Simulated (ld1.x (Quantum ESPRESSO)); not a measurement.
# Pseudopotential generation for oxygen: TM, PBE

Task: generate the file, and judge it by its errors in other configurations, its logarithmic derivatives, its ghosts and its cutoff.

Program: ld1.x (Quantum ESPRESSO) 7.5. Reference atom: PBE, scalar-relativistic, spherical and spin-unpolarised. All values are calculated.

## (1) Starting point

Typed settings, in words:

- element: oxygen (O, Z = 8)
- type: norm-conserving Troullier–Martins (Kleinman–Bylander form)
- frozen core: [He]
- valence charge: 6
- reference configuration: 2s2 2p4
- partial waves: 2s (bound): rc 0.70 bohr; 2p (bound): rc 1.25 bohr; 3d channel at 0.2 Ry: rc 0.95 bohr
- local potential: the d channel
- core correction: a·sin(br)/r model core inside 0.50 bohr

## (2) Generating the potential

Contents of O.in:

```
 &input
   title='O', zed=8., rel=1, dft='PBE', iswitch=3,
   config='[He] 2s2 2p4 3d-2',
   nld=3, rlderiv=1.35, eminld=-4.0, emaxld=5.0, deld=0.02
 /
 &inputp
   pseudotype=2, tm=.true., lloc=2,
   nlcc=.true., rcore=0.50,
   file_pseudopw='O.UPF', file_wfcaegen='ae.wfc', file_wfcncgen='nc.wfc', file_beta='beta', file_chi='chi'
 /
3
2S  1  0   2.00   0.00  0.70  0.70  0.0
2P  2  1   4.00   0.00  1.25  1.25  0.0
3D  3  2  -2.00   0.20  0.95  0.95  0.0
 &test
   configts(1)='2s2 2p4'
 /
```

The run is started by

```
ld1.x < O.in > O.out
```

Output in O.out (without the banner and most projector matrices):

```text
     Program LD1 v.7.5
     --------------------------- All-electron run ----------------------------

     O
     scalar relativistic calculation

     atomic number is  8.00
     dft =PBE   lsd =0 sic =0 latt =0  beta=0.20 tr2=1.0E-14
     Exchange-correlation= PBE
                           (   1   4   3   4   0   0   0)
     mesh =1095 r(mesh) =  99.04343 a.u. xmin = -7.00 dx = 0.01250
     1 Ry =  13.60569312 eV, c = 137.03599908

     n l     nl                  e(Ry)          e(Ha)          e(eV)
     1 0     1S 1( 2.00)       -37.8295       -18.9148      -514.6969
     2 0     2S 1( 2.00)        -1.7611        -0.8806       -23.9616
     2 1     2P 1( 4.00)        -0.6637        -0.3319        -9.0308

     final scf error:  9.7E-15 reached in  23 iterations

     Etot =    -150.004152 Ry,     -75.002076 Ha,   -2040.910458 eV

     Ekin =     149.791567 Ry,      74.895784 Ha,    2038.018097 eV
     Encl =    -356.113718 Ry,    -178.056859 Ha,   -4845.173959 eV
     Eh   =      72.868749 Ry,      36.434374 Ha,     991.429835 eV
     Exc  =     -16.550750 Ry,      -8.275375 Ha,    -225.184431 eV

     normalization and overlap integrals

     s(1S/1S) =  1.000000  <r> =   0.1995  <r2> =    0.0538  r(max) =   0.1298
     s(2S/2S) =  1.000000  <r> =   1.1394  <r2> =    1.5805  r(max) =   0.8677
     s(2P/2P) =  1.000000  <r> =   1.2657  <r2> =    2.1375  r(max) =   0.8151

     ------------------------ End of All-electron run ------------------------

     --------------------- Generating NC pseudopotential ---------------------

      Generating local pot.: lloc=2, matching radius rcloc =   0.9500

      Computing core charge for nlcc:

       r > 0.50 : true rho core
       r < 0.50 : rho core = a sin(br)/r    a=   2.33  b=   5.42

      Integrated core pseudo-charge :   0.27

      Wfc   2S  rcut= 0.702  Using Troullier-Martins method

      Wfc   2P  rcut= 1.247  Using Troullier-Martins method

     ------------------- End of pseudopotential generation -------------------

     [... the all-electron block is printed once more ...]


     Computing logarithmic derivative in   1.35233
     Computing logarithmic derivative in   1.35233
     Computing the partial wave expansion
     R is outside the sphere for l=    0 j= 0.00
     R is outside the sphere for l=    1 j= 0.00
       no projector for channel:   2

     ---------------------- Testing the pseudopotential ----------------------

     O
     scalar relativistic calculation

     atomic number is  8.00   valence charge is  6.00
     dft =PBE   lsd =0 sic =0 latt =0  beta=0.20 tr2=1.0E-14
     mesh =1095 r(mesh) =  99.04343 xmin = -7.00 dx = 0.01250

     n l     nl             e AE (Ry)        e PS (Ry)    De AE-PS (Ry)
     1 0     2S   1( 2.00)       -1.76114       -1.76117        0.00003
     2 1     2P   1( 4.00)       -0.66375       -0.66376        0.00001

     eps = 6.8E-15  iter =  5

     Etot =    -150.004152 Ry,     -75.002076 Ha,   -2040.910458 eV
     Etotps =   -31.918338 Ry,     -15.959169 Ha,    -434.271117 eV

     Ekin =      21.839248 Ry,      10.919624 Ha,     297.138113 eV
     Encl =     -75.302812 Ry,     -37.651406 Ha,   -1024.546953 eV
     Ehrt =      27.209751 Ry,      13.604875 Ha,     370.207522 eV
     Ecxc =      -7.064526 Ry,      -3.532263 Ha,     -96.117774 eV
     (Ecc =      -0.371720 Ry,      -0.185860 Ha,      -5.057510 eV)
     Epseu=       1.400000 Ry,       0.700000 Ha,      19.047976 eV

     ---------------------- End of pseudopotential test ----------------------
```

Wall time 0.81 s (1 thread of Neoverse-V1, shared host). This counts the later configuration tests of the new file too.

All-electron and pseudo partial waves u(r) = r·R(r), from the program's wave files:

| r (bohr) | 2p AE | 2p PS | 2s AE | 2s PS |
| --- | --- | --- | --- | --- |
| 0.062 | 0.0458 | 0.0194 | -0.3724 | 0.0569 |
| 0.125 | 0.1474 | 0.0770 | -0.4084 | 0.1175 |
| 0.188 | 0.2674 | 0.1666 | -0.2795 | 0.1840 |
| 0.250 | 0.3844 | 0.2772 | -0.0870 | 0.2580 |
| 0.312 | 0.4911 | 0.3990 | 0.1203 | 0.3427 |
| 0.375 | 0.5846 | 0.5225 | 0.3190 | 0.4401 |
| 0.438 | 0.6622 | 0.6349 | 0.4929 | 0.5463 |
| 0.500 | 0.7237 | 0.7268 | 0.6355 | 0.6531 |
| 0.562 | 0.7710 | 0.7960 | 0.7490 | 0.7524 |
| 0.625 | 0.8059 | 0.8424 | 0.8360 | 0.8362 |
| 0.688 | 0.8289 | 0.8672 | 0.8975 | 0.8975 |
| 0.750 | 0.8416 | 0.8750 | 0.9364 | 0.9364 |
| 0.812 | 0.8460 | 0.8710 | 0.9571 | 0.9571 |
| 0.875 | 0.8435 | 0.8594 | 0.9630 | 0.9630 |
| 0.938 | 0.8352 | 0.8436 | 0.9564 | 0.9564 |
| 1.000 | 0.8225 | 0.8261 | 0.9405 | 0.9405 |
| 1.062 | 0.8063 | 0.8074 | 0.9172 | 0.9172 |
| 1.125 | 0.7870 | 0.7872 | 0.8880 | 0.8880 |
| 1.188 | 0.7657 | 0.7657 | 0.8546 | 0.8546 |
| 1.250 | 0.7432 | 0.7432 | 0.8191 | 0.8191 |
| 1.312 | 0.7197 | 0.7197 | 0.7818 | 0.7818 |
| 1.375 | 0.6951 | 0.6951 | 0.7431 | 0.7431 |
| 1.438 | 0.6702 | 0.6702 | 0.7040 | 0.7040 |
| 1.500 | 0.6456 | 0.6456 | 0.6658 | 0.6658 |
| 1.562 | 0.6211 | 0.6211 | 0.6283 | 0.6283 |
| 1.625 | 0.5964 | 0.5964 | 0.5911 | 0.5911 |

## (3) Transferability test

Contents of O.test.in:

```
 &input
   title='O', zed=8., rel=1, dft='PBE', iswitch=2,
   config='[He] 2s2 2p4 3d-2'
 /
 &test
   file_pseudo='O.UPF', nconf=8,
   configts(1)='2s2 2p4',
   configts(2)='2s2 2p3',
   configts(3)='2s2 2p2',
   configts(4)='2s2 2p1',
   configts(5)='2s1 2p4',
   configts(6)='2s2 2p4.3',
   configts(7)='2s1 2p5',
   configts(8)='2s0 2p6'
 /
```

The run is started by

```
ld1.x < O.test.in > O.test.out
```

O.test.out, the pseudopotential blocks:

```text
     ---------------------- Testing the pseudopotential ----------------------

     O
     scalar relativistic calculation

     atomic number is  8.00   valence charge is  6.00
     dft =PBE   lsd =0 sic =0 latt =0  beta=0.20 tr2=1.0E-14
     mesh =1095 r(mesh) =  99.04343 xmin = -7.00 dx = 0.01250

     n l     nl             e AE (Ry)        e PS (Ry)    De AE-PS (Ry)
     1 0     2S   1( 2.00)       -1.76114       -1.76117        0.00003
     2 1     2P   1( 4.00)       -0.66375       -0.66376        0.00001

     eps = 2.0E-16  iter =  6

     Etot =    -150.004152 Ry,     -75.002076 Ha,   -2040.910457 eV
     Etotps =   -31.918338 Ry,     -15.959169 Ha,    -434.271117 eV

     Ekin =      21.839249 Ry,      10.919624 Ha,     297.138116 eV
     Encl =     -75.302813 Ry,     -37.651406 Ha,   -1024.546960 eV
     Ehrt =      27.209751 Ry,      13.604876 Ha,     370.207525 eV
     Ecxc =      -7.064526 Ry,      -3.532263 Ha,     -96.117775 eV
     (Ecc =      -0.371720 Ry,      -0.185860 Ha,      -5.057510 eV)
     Epseu=       1.400000 Ry,       0.700000 Ha,      19.047976 eV

     ---------------------- End of pseudopotential test ----------------------

     ---------------------- Testing the pseudopotential ----------------------

     O
     [...]
     n l     nl             e AE (Ry)        e PS (Ry)    De AE-PS (Ry)
     1 0     2S   1( 2.00)       -2.91523       -2.91592        0.00069
     2 1     2P   1( 3.00)       -1.79705       -1.79552       -0.00153

     eps = 1.9E-15  iter =  8

     Etot =    -148.796508 Ry,     -74.398254 Ha,   -2024.479622 eV
     Etotps =   -30.711100 Ry,     -15.355550 Ha,    -417.845808 eV
     dEtot_ae =       1.207644 Ry
     dEtot_ps =       1.207238 Ry,   Delta E=       0.000406 Ry

     [...]
     ---------------------- End of pseudopotential test ----------------------

     ---------------------- Testing the pseudopotential ----------------------

     O
     [...]
     n l     nl             e AE (Ry)        e PS (Ry)    De AE-PS (Ry)
     1 0     2S   1( 2.00)       -4.28836       -4.28718       -0.00119
     2 1     2P   1( 2.00)       -3.17823       -3.16845       -0.00978  !

     eps = 7.4E-15  iter =  7

     Etot =    -146.327963 Ry,     -73.163981 Ha,   -1990.893355 eV
     Etotps =   -28.247240 Ry,     -14.123620 Ha,    -384.323282 eV
     dEtot_ae =       3.676189 Ry
     dEtot_ps =       3.671098 Ry,   Delta E=       0.005091 Ry

     [...]
     ---------------------- End of pseudopotential test ----------------------

     ---------------------- Testing the pseudopotential ----------------------

     O
     [...]
     n l     nl             e AE (Ry)        e PS (Ry)    De AE-PS (Ry)
     1 0     2S   1( 2.00)       -5.84242       -5.83139       -0.01103  !
     2 1     2P   1( 1.00)       -4.77428       -4.74000       -0.03428  !

     eps = 1.8E-17  iter = 10

     Etot =    -142.368669 Ry,     -71.184335 Ha,   -1937.024424 eV
     Etotps =   -24.307932 Ry,     -12.153966 Ha,    -330.726261 eV
     dEtot_ae =       7.635483 Ry
     dEtot_ps =       7.610407 Ry,   Delta E=       0.025076 Ry

     [...]
     ---------------------- End of pseudopotential test ----------------------

     ---------------------- Testing the pseudopotential ----------------------

     O
     [...]
     n l     nl             e AE (Ry)        e PS (Ry)    De AE-PS (Ry)
     1 0     2S   1( 1.00)       -2.92540       -2.92710        0.00170
     2 1     2P   1( 4.00)       -1.80506       -1.80679        0.00172

     eps = 8.3E-15  iter = 10

     Etot =    -147.677224 Ry,     -73.838612 Ha,   -2009.250990 eV
     Etotps =   -29.590733 Ry,     -14.795366 Ha,    -402.602427 eV
     dEtot_ae =       2.326928 Ry
     dEtot_ps =       2.327606 Ry,   Delta E=      -0.000678 Ry

     [...]
     ---------------------- End of pseudopotential test ----------------------

     ---------------------- Testing the pseudopotential ----------------------

     O
     [...]
     n l     nl             e AE (Ry)        e PS (Ry)    De AE-PS (Ry)
     1 0     2S   1( 2.00)       -1.46858       -1.46838       -0.00020
     2 1     2P   1( 4.30)       -0.38148       -0.38150        0.00001

     eps = 9.9E-16  iter = 13

     Etot =    -150.160161 Ry,     -75.080080 Ha,   -2043.033064 eV
     Etotps =   -32.074365 Ry,     -16.037182 Ha,    -436.393964 eV
     dEtot_ae =      -0.156009 Ry
     dEtot_ps =      -0.156026 Ry,   Delta E=       0.000018 Ry

     [...]
     ---------------------- End of pseudopotential test ----------------------

     ---------------------- Testing the pseudopotential ----------------------

     O
     [...]
     n l     nl             e AE (Ry)        e PS (Ry)    De AE-PS (Ry)
     1 0     2S   1( 1.00)       -1.79485       -1.79414       -0.00071
     2 1     2P   1( 5.00)       -0.69467       -0.69547        0.00080

     eps = 5.3E-15  iter =  7

     Etot =    -148.905333 Ry,     -74.452667 Ha,   -2025.960272 eV
     Etotps =   -30.820271 Ry,     -15.410135 Ha,    -419.331143 eV
     dEtot_ae =       1.098818 Ry
     dEtot_ps =       1.098068 Ry,   Delta E=       0.000750 Ry

     [...]
     ---------------------- End of pseudopotential test ----------------------

     ---------------------- Testing the pseudopotential ----------------------

     O
     [...]
     n l     nl             e AE (Ry)        e PS (Ry)    De AE-PS (Ry)
     1 0     2S   1( 0.00)       -1.82640       -1.82442       -0.00199
     2 1     2P   1( 6.00)       -0.72363       -0.72481        0.00118

     eps = 9.6E-16  iter = 10

     Etot =    -147.803835 Ry,     -73.901918 Ha,   -2010.973626 eV
     Etotps =   -29.721112 Ry,     -14.860556 Ha,    -404.376326 eV
     dEtot_ae =       2.200316 Ry
     dEtot_ps =       2.197227 Ry,   Delta E=       0.003090 Ry

     [...]
     ---------------------- End of pseudopotential test ----------------------
```

The tests as a table, with energies relative to 2s2 2p4.

```csv
valence configuration,charge,ΔE all-electron (eV),error AE − PS (meV)
2s2 2p3,+1,16.431,+5.5
2s2 2p2,+2,50.017,+69
2s2 2p1,+3,103.886,+341
2s1 2p4,+1,31.659,-9.2
2s2 2p4.3,-0.3,-2.123,+0.2
2s1 2p5,0,14.950,+10
2s0 2p6,0,29.937,+42
```

## (4) Does it scatter like the atom?

Taken from the files of the generation run. The phase is arctan(r·u′/u) with u = r·R, unwrapped, with energies in Ry. A pole is an energy at which the radial function vanishes at the test radius. The pseudo phase is shifted by a multiple of π to meet the all-electron one at the reference energy. Levels narrower than the energy grid can be missing from the poles. The last column is the largest difference on the grid between −1 and +1 Ry.

```tsv
channel	radius (bohr)	reference (Ry)	poles AE	poles PS	window around the reference with phases within 0.05 rad (Ry)	largest difference near zero (rad)
s	1.35	-1.76	1.14	1.11	the whole range	0.001
p	1.35	-0.66	1.70	1.72	the whole range	0.002
d	1.35	0.20	none	none	the whole range	0.000
```

Phases (rad) along the scan:

| E (Ry) | p AE | p PS | s AE | s PS |
| --- | --- | --- | --- | --- |
| -4.00 | 1.120 | 1.121 | 0.876 | 0.875 |
| -3.52 | 1.070 | 1.071 | 0.710 | 0.708 |
| -3.04 | 1.001 | 1.002 | 0.430 | 0.429 |
| -2.56 | 0.898 | 0.899 | -0.019 | -0.020 |
| -2.08 | 0.731 | 0.733 | -0.548 | -0.548 |
| -1.60 | 0.437 | 0.439 | -0.942 | -0.942 |
| -1.12 | -0.072 | -0.071 | -1.179 | -1.179 |
| -0.64 | -0.667 | -0.667 | -1.324 | -1.324 |
| -0.16 | -1.066 | -1.066 | -1.420 | -1.421 |
| 0.32 | -1.290 | -1.289 | -1.489 | -1.490 |
| 0.80 | -1.424 | -1.422 | -1.541 | -1.542 |
| 1.28 | -1.513 | -1.511 | -1.583 | -1.584 |
| 1.76 | -1.579 | -1.575 | -1.618 | -1.620 |
| 2.24 | -1.630 | -1.626 | -1.649 | -1.651 |
| 2.72 | -1.674 | -1.669 | -1.676 | -1.680 |
| 3.20 | -1.714 | -1.707 | -1.703 | -1.707 |
| 3.68 | -1.751 | -1.742 | -1.728 | -1.734 |
| 4.16 | -1.789 | -1.777 | -1.754 | -1.761 |
| 4.64 | -1.828 | -1.813 | -1.780 | -1.789 |

## (5) Cutoff and ghost test in a Bessel basis

A separate test, outside the generator: the pseudo-atom's Hamiltonian at the reference potential is diagonalised in spherical Bessel functions j_l(qr) that vanish at 20 bohr, with q² up to the cutoff.

All-electron valence levels (Ry): 2s -1.7611, 2p -0.6637. The lowest levels of each channel (Ry) by cutoff; the last column sums, over occupied levels, occupation times the distance from the level at 400 Ry. A positive value at high cutoff is not a bound level.

| cutoff (Ry) | s #1 | p #1 | d #1 | f #1 | Σ f·Δε (mRy) |
| --- | --- | --- | --- | --- | --- |
| 8 | -1.5823 | -0.0601 | 0.0792 | 0.1206 | 2772.5 |
| 21 | -1.6167 | -0.3039 | 0.0792 | 0.1206 | 1728.3 |
| 45 | -1.7209 | -0.6019 | 0.0792 | 0.1206 | 327.9 |
| 80 | -1.7569 | -0.6628 | 0.0792 | 0.1206 | 12.4 |
| 90 | -1.7575 | -0.6633 | 0.0792 | 0.1206 | 8.9 |
| 140 | -1.7589 | -0.6637 | 0.0792 | 0.1206 | 4.9 |
| 200 | -1.7609 | -0.6637 | 0.0792 | 0.1206 | 0.5 |
| 260 | -1.7611 | -0.6638 | 0.0792 | 0.1206 | 0.2 |
| 400 | -1.7612 | -0.6638 | 0.0792 | 0.1206 | 0.0 |

The sum stays within 10 mRy from 90 Ry and within 1 mRy from 200 Ry. The sum leaves out empty levels, which can need more. Ghost test: no level below the all-electron spectrum of its channel (s, p, d, f tested).

## (6) What came out

```
                                                quantity                  value
               cutoffs for 10 and 1 mRy, occupied levels       90 Ry and 200 Ry
                                            bound ghosts             none found
                            largest test error (AE − PS)  +341 meV, for 2s2 2p1
largest phase difference near zero energy, channels read              0.002 rad
```

By total energies transferability is poor: the largest error is 341 meV on 103.9 eV, for 2s2 2p1. That test lies far up in energy; among those under 40 eV, nearer to bonding, the largest error is 42 meV. By its cutoff, 90 Ry for the looser tolerance, it is hard. The slowest occupied level is 2s: taken alone it needs 180 Ry to come within 1 mRy, against 80 Ry for 2p. No bound ghost shows below the valence levels. Near zero energy the phases of the channels with partial waves agree within 0.002 rad.
